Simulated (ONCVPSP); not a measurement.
# Pseudopotential generation for O: ONCV, PBEsol

Task: generate the file, and judge it by its errors in other configurations, its logarithmic derivatives, its ghosts and its cutoff.

Method: ONCVPSP 4.0.1.1 (patched build), PBEsol, scalar-relativistic.

### Step 1. The atom and the settings

The settings as typed:

```json
{
  "element": "oxygen (O, Z = 8)",
  "type": "optimised norm-conserving Vanderbilt (ONCV)",
  "frozen core": "[He]",
  "valence charge": "6",
  "reference configuration": "2s2 2p3 (charge +1)",
  "partial waves": "2s: rc 0.75 bohr, ncon 4, nbas 7, qcut 11.3 1/bohr, 2 projectors, debl 1.9 Ha; 2p: rc 1.00 bohr, ncon 3, nbas 7, qcut 7.6 1/bohr, 3 projectors, debl 2.4 Ha; d scattering state at 0.23 Ha: rc 1.00 bohr, ncon 4, nbas 7, qcut 8.3 1/bohr, 2 projectors, debl 1.7 Ha",
  "local potential": "polynomial inside 0.55 bohr (lpopt 5, dvloc0 0 Ha)",
  "core correction": "Teter function, fcfact 1.5, rcfact 1.45"
}
```

The nodes and maxima of the atom's own shells, from an earlier all-electron run, set the scale for the radii.

All-electron outer shells of the reference configuration (PBEsol, scalar-relativistic, ld1.x):

```json
{"shell": "1s", "level (eV)": "-531.61", "outermost node (bohr)": "–", "outermost maximum (bohr)": "0.13"}
{"shell": "2s", "level (eV)": "-39.48", "outermost node (bohr)": "0.28", "outermost maximum (bohr)": "0.86"}
{"shell": "2p", "level (eV)": "-24.36", "outermost node (bohr)": "–", "outermost maximum (bohr)": "0.79"}
```

### Step 2. The generation run

File O.dat:

```
# ATOM AND REFERENCE CONFIGURATION
# atsym  z   nc   nv     iexc    psfile
  O 8.00    1    2  -116133      upf
#
#   n    l    f
    1    0    2.00
    2    0    2.00
    2    1    3.00
#
# PSEUDOPOTENTIAL AND OPTIMIZATION
# lmax
    2
#
#   l,   rc,      ep,       ncon, nbas, qcut
    0    0.75    0.00    4    7   11.30
    1    1.00    0.00    3    7    7.60
    2    1.00    0.23    4    7    8.30
#
# LOCAL POTENTIAL
# lloc, lpopt,  rc(5),   dvloc0
    4    5    0.55    0.00
#
# VANDERBILT-KLEINMAN-BYLANDER PROJECTORs
# l, nproj, debl
    0    2    1.90
    1    3    2.40
    2    2    1.70
#
# MODEL CORE CHARGE
# icmod, fcfact, rcfact
    3    1.50    1.45
#
# LOG DERIVATIVE ANALYSIS
# epsh1, epsh2, depsh
   -3.00    5.00    0.02
#
# OUTPUT GRID
# rlmax, drl
    6.00    0.01
#
# TEST CONFIGURATIONS
# ncnf
    4
# nvcnf
#   n    l    f
    2
    2    0    2.00
    2    1    4.00
#
    2
    2    0    2.00
    2    1    2.00
#
    2
    2    0    2.00
    2    1    1.00
#
    2
    2    0    1.00
    2    1    5.00
#
```

Command:

```sh
$ oncvpsp.x < O.dat > O.out
```

The output, O.out (without the consistency checks and plot data):

```text
ONCVPSP  (Optimized Norm-Conservinng Vanderbilt PSeudopotential)
scalar-relativistic version 4.0.1.1, modified

#   n    l    f        energy (Ha)
    1    0    2.00    -1.9536366E+01
    2    0    2.00    -1.4509912E+00
    2    1    3.00    -8.9529505E-01

Reference configufation results
  iterations    21
  all-electron total energy (Ha)   -7.41476423D+01

Begin loop to  construct optimized pseudo wave functions
and semi-local pseudopoentials for all angular momenta

   Wellstate for l =  0  n =  3
     eigenvalue =   0.4490
     asymptotic potential =   0.9490
     half-point radius =  2.2300

Calculating optimized projector #   1

 for l=   0

    Fraction of norm inside rc  0.249848
    Optimizing pswf for qcut=  11.30 a_B^-1,  ecut=  63.84 Ha
    Residual kinetic energy error=  1.68D-05 Ha

    Energy error per electron        Cutoff
         Ha          eV             Ha
         0.01000     0.27211       32.08
         0.00100     0.02721       45.73
         0.00010     0.00272       56.41
         0.00001     0.00027       67.87

Calculating optimized projector #   2

 for l=   0

    Fraction of norm inside rc  0.057105
    Optimizing pswf for qcut=  11.30 a_B^-1,  ecut=  63.84 Ha
    Residual kinetic energy error=  1.19D-04 Ha

    Energy error per electron        Cutoff
         Ha          eV             Ha
         0.01000     0.27211       23.64
         0.00100     0.02721       38.03
         0.00010     0.00272       76.14
         0.00001     0.00027      275.68

   Wellstate for l =  1  n =  4
     eigenvalue =   1.5047
     asymptotic potential =   2.0047
     half-point radius =  3.3280

   Wellstate for l =  1  n =  4
     eigenvalue =   3.9047
     asymptotic potential =   4.4047
     half-point radius =  2.1127

Calculating optimized projector #   1

 for l=   1

    Fraction of norm inside rc  0.502882
    Optimizing pswf for qcut=   7.60 a_B^-1,  ecut=  28.90 Ha
    Residual kinetic energy error=  8.30D-03 Ha

    Energy error per electron        Cutoff
         Ha          eV             Ha
         0.01000     0.27211       28.01
         0.00100     0.02721      137.67
         0.00010     0.00272      226.15

Calculating optimized projector #   2

 for l=   1

    Fraction of norm inside rc  0.064891
    Optimizing pswf for qcut=   7.60 a_B^-1,  ecut=  28.90 Ha
    Residual kinetic energy error=  5.18D-03 Ha

    Energy error per electron        Cutoff
         Ha          eV             Ha
         0.01000     0.27211       25.98
         0.00100     0.02721       36.48
         0.00010     0.00272      100.31
         0.00001     0.00027      218.49

Calculating optimized projector #   3

 for l=   1

    Fraction of norm inside rc  0.062524
    Optimizing pswf for qcut=   7.60 a_B^-1,  ecut=  28.90 Ha
    Residual kinetic energy error=  1.89D-02 Ha

    Energy error per electron        Cutoff
         Ha          eV             Ha
         0.01000     0.27211       31.95
         0.00100     0.02721       45.85
         0.00010     0.00272      161.18
         0.00001     0.00027      268.93

   Wellstate for l =  2  n =  3
     eigenvalue =   0.2300
     asymptotic potential =   0.7300
     half-point radius =  4.2631

   Wellstate for l =  2  n =  4
     eigenvalue =   1.9300
     asymptotic potential =   2.4300
     half-point radius =  2.8938

Calculating optimized projector #   1

 for l=   2

    Fraction of norm inside rc  0.008236
    Optimizing pswf for qcut=   8.31 a_B^-1,  ecut=  34.55 Ha
    Residual kinetic energy error=  2.12D-05 Ha

    Energy error per electron        Cutoff
         Ha          eV             Ha
         0.01000     0.27211        5.09
         0.00100     0.02721       13.55
         0.00010     0.00272       25.79
         0.00001     0.00027       40.05

Calculating optimized projector #   2

 for l=   2

    Fraction of norm inside rc  0.051660
    Optimizing pswf for qcut=   8.31 a_B^-1,  ecut=  34.55 Ha
    Residual kinetic energy error=  2.44D-04 Ha

    Energy error per electron        Cutoff
         Ha          eV             Ha
         0.01000     0.27211       14.48
         0.00100     0.02721       26.93
         0.00010     0.00272       39.16
         0.00001     0.00027       82.26

Construct Vanderbilt / Kleinmman-Bylander projectors

B matrix Hermiticity error, ll=   0
   1   2    1.0175E-04

  Orthonormal projector coefficients  1.9890E+01  7.1765E+00

B matrix Hermiticity error, ll=   1
   1   2   -1.1692E-04
   1   3   -2.5094E-04
   2   3   -6.8447E-05

  Orthonormal projector coefficients  1.4926E+02 -6.0184E+00 -4.3851E+00

B matrix Hermiticity error, ll=   2
   1   2    7.1619E-06

  Orthonormal projector coefficients -3.2230E+01 -5.5483E+00

Model core correction analysis
  based on d2Exc/dn_idn_j

d2excae - all-electron derivatives

   -6.072204D-02   -5.507306D-02
   -5.507542D-02   -5.578909D-02

d2excps - pseudofunction derivatives with no core correction

   -6.013478D-02   -5.822193D-02
   -5.822246D-02   -5.854026D-02

rms 2nd derivative error    2.633110E-03

rmatch, rhocmatch    0.3874   10.0878

Teter function model core charge with specified parameters

d2excps - pseudofunction derivatives with core correction

   -5.926601D-02   -5.702321D-02
   -5.702396D-02   -5.696046D-02

rms 2nd derivative error    1.665234E-03

Pseudoatom total energy  -15.113054

Diagnostic tests using Vanderbilt-Kleinman-Bylander pseudopotentials
  1 or more projectors used as specified by nproj input data

   l    rcore       rmatch      e in        delta e   norm test  slope test

   0   0.7525286   0.7753770  -1.4509912  -0.0000177   1.0000544   0.9999977
   0   0.7525286   0.7753770   0.4490088   0.0000405   1.0002301   1.0002301

   1   1.0028271   1.0332751  -0.8952951  -0.0002577   0.9999904   0.9992773
   1   1.0028271   1.0332751   1.5047049  -0.0000891   1.0000979   1.0000979
   1   1.0028271   1.0332751   3.9047049   0.0000763   1.0003177   1.0003177

   2   1.0028271   1.0332751   0.2300000   0.0000314   1.0000802   1.0000802
   2   1.0028271   1.0332751   1.9300000   0.0000610   1.0001238   1.0001238

 Testing for bound ghosts
   n   l    E NL Schr. Eq   E Basis Diag.   E Cutoff

   1   0       -1.451009       -1.351160    328.76

   2   1       -0.895553       -0.872030    299.81

   3   2       -0.065512        0.793224    253.19

 Testing for highly-localized positive-energy ghosts
       l    <radius>/rc     E Basis Diag.   E Cutoff

       1        0.313962      192.653240    299.81  WARNING - GHOST(+)

       1        0.542361      331.997982    299.81  WARNING - GHOST(+)

Test configuration 0

   n   l     f        eae           eps        diff
   1   0  2.0000  -19.53636641
   2   0  2.0000   -1.45099116   -1.45100887   -1.77D-05
   2   1  3.0000   -0.89529505   -0.89555272   -2.58D-04

    Total energies and differences
      AE_ref= -7.41476423D+01  AE_tst= -7.41476423D+01  dif=  0.00D+00
      PS_ref= -1.51130542D+01  PS_tst= -1.51130542D+01  dif=  5.33D-15
      PSP excitation error= -5.33D-15

Test configuration 1

   n   l     f        eae           eps        diff
   1   0  2.0000  -18.84405558
   2   0  2.0000   -0.87494968   -0.87437565    5.74D-04
   2   1  4.0000   -0.32979645   -0.33038872   -5.92D-04

    Total energies and differences
      AE_ref= -7.41476423D+01  AE_tst= -7.47488464D+01  dif= -6.01D-01
      PS_ref= -1.51130542D+01  PS_tst= -1.57148714D+01  dif= -6.02D-01
      PSP excitation error=  6.13D-04

Test configuration 2

   n   l     f        eae           eps        diff
   1   0  2.0000  -20.42356599
   2   0  2.0000   -2.13629191   -2.13537488    9.17D-04
   2   1  2.0000   -1.58428943   -1.58088856    3.40D-03

    Total energies and differences
      AE_ref= -7.41476423D+01  AE_tst= -7.29173588D+01  dif=  1.23D+00
      PS_ref= -1.51130542D+01  PS_tst= -1.38838882D+01  dif=  1.23D+00
      PSP excitation error=  1.12D-03

Test configuration 3

   n   l     f        eae           eps        diff
   1   0  2.0000  -21.48996181
   2   0  2.0000   -2.91170515   -2.90597367    5.73D-03
   2   1  1.0000   -2.37983204   -2.36561152    1.42D-02

    Total energies and differences
      AE_ref= -7.41476423D+01  AE_tst= -7.09436692D+01  dif=  3.20D+00
      PS_ref= -1.51130542D+01  PS_tst= -1.19181406D+01  dif=  3.19D+00
      PSP excitation error=  9.06D-03

Test configuration 4

   n   l     f        eae           eps        diff
   1   0  2.0000  -18.86943363
   2   0  1.0000   -0.89202786   -0.89097114    1.06D-03
   2   1  5.0000   -0.34541289   -0.34629323   -8.80D-04

    Total energies and differences
      AE_ref= -7.41476423D+01  AE_tst= -7.42029585D+01  dif= -5.53D-02
      PS_ref= -1.51130542D+01  PS_tst= -1.51705282D+01  dif= -5.75D-02
      PSP excitation error=  2.16D-03
```

Wall time 5.6 s (1 thread of Neoverse-N1, shared host).

All-electron and pseudo partial waves u(r) = r·R(r), from the program's wave files:

| r (bohr) | 2p AE | 2p PS | 2s AE | 2s PS |
| --- | --- | --- | --- | --- |
| 0.050 | 0.0344 | 0.0126 | -0.3482 | 0.0345 |
| 0.100 | 0.1137 | 0.0501 | -0.4397 | 0.0735 |
| 0.150 | 0.2136 | 0.1108 | -0.3864 | 0.1208 |
| 0.200 | 0.3194 | 0.1916 | -0.2563 | 0.1786 |
| 0.250 | 0.4224 | 0.2876 | -0.0910 | 0.2479 |
| 0.300 | 0.5176 | 0.3926 | 0.0840 | 0.3279 |
| 0.350 | 0.6027 | 0.4998 | 0.2535 | 0.4161 |
| 0.400 | 0.6762 | 0.6029 | 0.4088 | 0.5089 |
| 0.450 | 0.7387 | 0.6975 | 0.5460 | 0.6019 |
| 0.500 | 0.7900 | 0.7804 | 0.6629 | 0.6907 |
| 0.550 | 0.8307 | 0.8498 | 0.7598 | 0.7714 |
| 0.600 | 0.8617 | 0.9045 | 0.8373 | 0.8410 |
| 0.650 | 0.8837 | 0.9423 | 0.8967 | 0.8974 |
| 0.700 | 0.8977 | 0.9622 | 0.9399 | 0.9399 |
| 0.750 | 0.9047 | 0.9641 | 0.9688 | 0.9688 |
| 0.800 | 0.9056 | 0.9511 | 0.9854 | 0.9853 |
| 0.850 | 0.9012 | 0.9284 | 0.9911 | 0.9911 |
| 0.900 | 0.8924 | 0.9035 | 0.9879 | 0.9879 |
| 0.950 | 0.8798 | 0.8817 | 0.9772 | 0.9772 |
| 1.000 | 0.8641 | 0.8641 | 0.9603 | 0.9603 |
| 1.050 | 0.8459 | 0.8459 | 0.9385 | 0.9384 |
| 1.100 | 0.8256 | 0.8256 | 0.9127 | 0.9126 |
| 1.150 | 0.8038 | 0.8037 | 0.8839 | 0.8838 |
| 1.200 | 0.7806 | 0.7806 | 0.8528 | 0.8528 |
| 1.250 | 0.7566 | 0.7565 | 0.8201 | 0.8201 |
| 1.300 | 0.7319 | 0.7318 | 0.7864 | 0.7864 |

Densities times 4π (e/bohr³); a dash where the program caps the true core:

| r (bohr) | pseudo valence | true core | model core |
| --- | --- | --- | --- |
| 0.050 | 1.145 | – | 14.76 |
| 0.150 | 2.931 | – | 12.06 |
| 0.250 | 5.936 | – | 7.988 |
| 0.350 | 8.944 | 17.47 | 4.21 |
| 0.450 | 10.79 | 4.054 | 1.706 |
| 0.550 | 11.1 | 0.9658 | 0.5001 |
| 0.650 | 10.12 | 0.2329 | 0.09193 |
| 0.750 | 8.296 | 0.05703 | 0.007047 |
| 0.850 | 6.299 | 0.01408 | 1.388e-05 |
| 0.950 | 4.7 | 0.003512 | 0.0003088 |
| 1.050 | 3.545 | 0.0008882 | 5.674e-05 |
| 1.150 | 2.647 | 0.0002252 | 3.075e-06 |
| 1.250 | 1.96 | 5.768e-05 | 1.367e-05 |

### Step 3. The configuration tests of the same run

The tests as a table, with energies relative to 2s2 2p3.

| valence configuration | charge | ΔE all-electron (eV) | error AE − PS (meV) |
| --- | --- | --- | --- |
| 2s2 2p4 | 0 | -16.360 | +17 |
| 2s2 2p2 | +2 | 33.478 | +30 |
| 2s2 2p1 | +3 | 87.185 | +247 |
| 2s1 2p5 | 0 | -1.505 | +59 |

### Step 4. Scattering by logarithmic derivatives

Taken from the files of the generation run. The phase is arctan(r·R′/R) of the radial function R, unwrapped, with energies in Ha. A pole is an energy at which the radial function vanishes at the test radius. The pseudo phase is shifted by a multiple of π to meet the all-electron one at the reference energy. Levels narrower than the energy grid can be missing from the poles. The last column is the largest difference on the grid between −0.5 and +0.5 Ha.

```tsv
channel	radius (bohr)	reference (Ha)	poles AE	poles PS	window around the reference with phases within 0.05 rad (Ha)	largest difference near zero (rad)
s	0.76	-1.45	none	none	the whole range	0.000
p	1.01	-0.90	1.94	1.94	the whole range	0.000
d	1.01	0.23	none	none	the whole range	0.000
```

Phases (rad) along the scan:

| E (Ha) | p AE | p PS | s AE | s PS |
| --- | --- | --- | --- | --- |
| -2.98 | 0.455 | 0.454 | -0.114 | -0.114 |
| -2.54 | 0.193 | 0.193 | -0.265 | -0.265 |
| -2.10 | -0.138 | -0.139 | -0.411 | -0.411 |
| -1.66 | -0.488 | -0.488 | -0.547 | -0.547 |
| -1.22 | -0.786 | -0.786 | -0.670 | -0.670 |
| -0.78 | -1.009 | -1.009 | -0.778 | -0.778 |
| -0.34 | -1.170 | -1.170 | -0.873 | -0.873 |
| 0.10 | -1.288 | -1.288 | -0.955 | -0.955 |
| 0.54 | -1.378 | -1.378 | -1.026 | -1.026 |
| 0.98 | -1.450 | -1.450 | -1.087 | -1.087 |
| 1.42 | -1.510 | -1.510 | -1.140 | -1.141 |
| 1.86 | -1.562 | -1.562 | -1.187 | -1.187 |
| 2.30 | -1.610 | -1.610 | -1.228 | -1.229 |
| 2.74 | -1.655 | -1.655 | -1.265 | -1.265 |
| 3.18 | -1.700 | -1.700 | -1.298 | -1.298 |
| 3.62 | -1.746 | -1.746 | -1.327 | -1.327 |
| 4.06 | -1.796 | -1.796 | -1.354 | -1.354 |
| 4.50 | -1.853 | -1.853 | -1.378 | -1.379 |
| 4.94 | -1.919 | -1.919 | -1.400 | -1.401 |

### Step 5. Convergence and ghost test

Read off the output, the cutoffs (Ha) at which the residual kinetic energy of the hardest occupied pseudo-wave falls to 1 and 0.1 mHa per electron: 138 Ha and 226 Ha.

The program's own ghost test: no bound ghost flagged; GHOST(+) flagged for p at 5242.4 eV, p at 9034.1 eV.

Cutoff (Ha) at which the first wave of each channel reaches a given error (Ha per electron):

| error | s | p | d |
| --- | --- | --- | --- |
| 1.0e-02 | 32.1 | 28.0 | 5.1 |
| 3.2e-03 | 39.3 | 50.7 | 8.6 |
| 1.0e-03 | 45.7 | 137.7 | 13.6 |
| 3.2e-04 | 51.4 | 164.1 | 19.5 |
| 1.0e-04 | 56.4 | 226.1 | 25.8 |

### Step 6. What came out

| quantity | value |
| --- | --- |
| cutoffs for 1 and 0.1 mHa per electron, occupied waves | 138 Ha and 226 Ha |
| bound ghosts | none found |
| GHOST(+) flags | p at 5242 eV (1 near or above the test basis's cutoff) |
| largest test error (AE − PS) | +247 meV, for 2s2 2p1 |
| largest phase difference near zero energy, channels read | 0.000 rad |
| rms error of d²Exc/dn², without and with the model core | 2.63 and 1.67 mHa |

**Reading.** By total energies transferability is fair for so large an energy: the largest error is 247 meV on 87.2 eV, for 2s2 2p1. That test lies far up in energy; among those under 40 eV, nearer to bonding, the largest error is 59 meV. It counts as very hard, with 138 Ha needed at the looser tolerance. At the looser tolerance the 2p wave is the slowest; 2s needs 46 Ha. It is free of bound ghosts as far as tested. Near zero energy the phases of the channels with partial waves agree within 0.001 rad. The program also flags highly localised states, GHOST(+) (p). These are tests on the free atom; a crystal test is still owed.
